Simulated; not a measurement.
# B3Se: the cost of one run

Computed with an electronic-structure code (DFT PBE, scalar-relativistic, plane waves, PAW, unless a step's input says otherwise).

### Step 1. The structure to begin with

It takes space group Fm-3m (No. 225, cubic). Conventional cell: a = 5.926 Å, b = 5.926 Å, c = 5.926 Å, α = 90.00°, β = 90.00°, γ = 90.00°. B (site symmetry m-3m) has 8 B at 2.57 Å as nearest neighbours. B (site symmetry -43m) has 4 B at 2.57 Å and 4 Se at 2.57 Å as nearest neighbours. Around Se (site symmetry m-3m) lie 8 B at 2.57 Å.

Coordinates:

```cif
data_structure
_symmetry_space_group_name_H-M 'P 1'
_symmetry_Int_Tables_number 1
_cell_length_a 4.1906
_cell_length_b 4.1906
_cell_length_c 4.1906
_cell_angle_alpha 60.000
_cell_angle_beta 60.000
_cell_angle_gamma 60.000
_cell_volume 52.04
loop_
_atom_site_label
_atom_site_type_symbol
_atom_site_fract_x
_atom_site_fract_y
_atom_site_fract_z
_atom_site_occupancy
B1 B 0.50000 0.50000 0.50000 1
B2 B 0.25000 0.25000 0.25000 1
B3 B 0.75000 0.75000 0.75000 1
Se1 Se 0.00000 0.00000 0.00000 1
```

This is candidate A: anti-BiF3 (D0_3) type (Fm-3m, No. 225).

(A quick probe on a coarse mesh, which set the mesh and smearing, is not shown.)

### Step 3. Coarse relaxation (candidate A)

Contents of input.yaml:

```yaml
crystal:
  lattice:
    - [0.0, 2.9631798647, 2.9631798647]
    - [2.9631798647, 0.0, 2.9631798647]
    - [2.9631798647, 2.9631798647, 0.0]
  atoms:
    - { symbol: B, position: [0.5, 0.5, 0.5] }
    - { symbol: B, position: [0.25, 0.25, 0.25] }
    - { symbol: B, position: [0.75, 0.75, 0.75] }
    - { symbol: Se, position: [0.0, 0.0, 0.0] }
basis:
  ecutwfc: 420
kpoints:
  mp_grid: { grid: [6, 6, 6] }
hamiltonian:
  xc: pbe
scf:
  occupations: { method: gaussian, width: 0.1 }
  lower_state_search: "off"
output:
  forces: true
  stress: true
  eigenvalues: true
relax:
  adjacent_minimum: "off"
  f_tol: 0.04
  max_steps: 70
  cell: { stress_tol: 0.4 }
```

The run is started by

```bash
$ dft run input.yaml --threads 1 --pin off --max-ram 2560MiB --backend cpu --events-out ev --progress --plain --runs-dir out
```

What time and memory should one allow on 1 thread of Intel Xeon Platinum 8488C (Sapphire Rapids), shared host?

About 6.1 s, with a peak of 0.38 GiB.
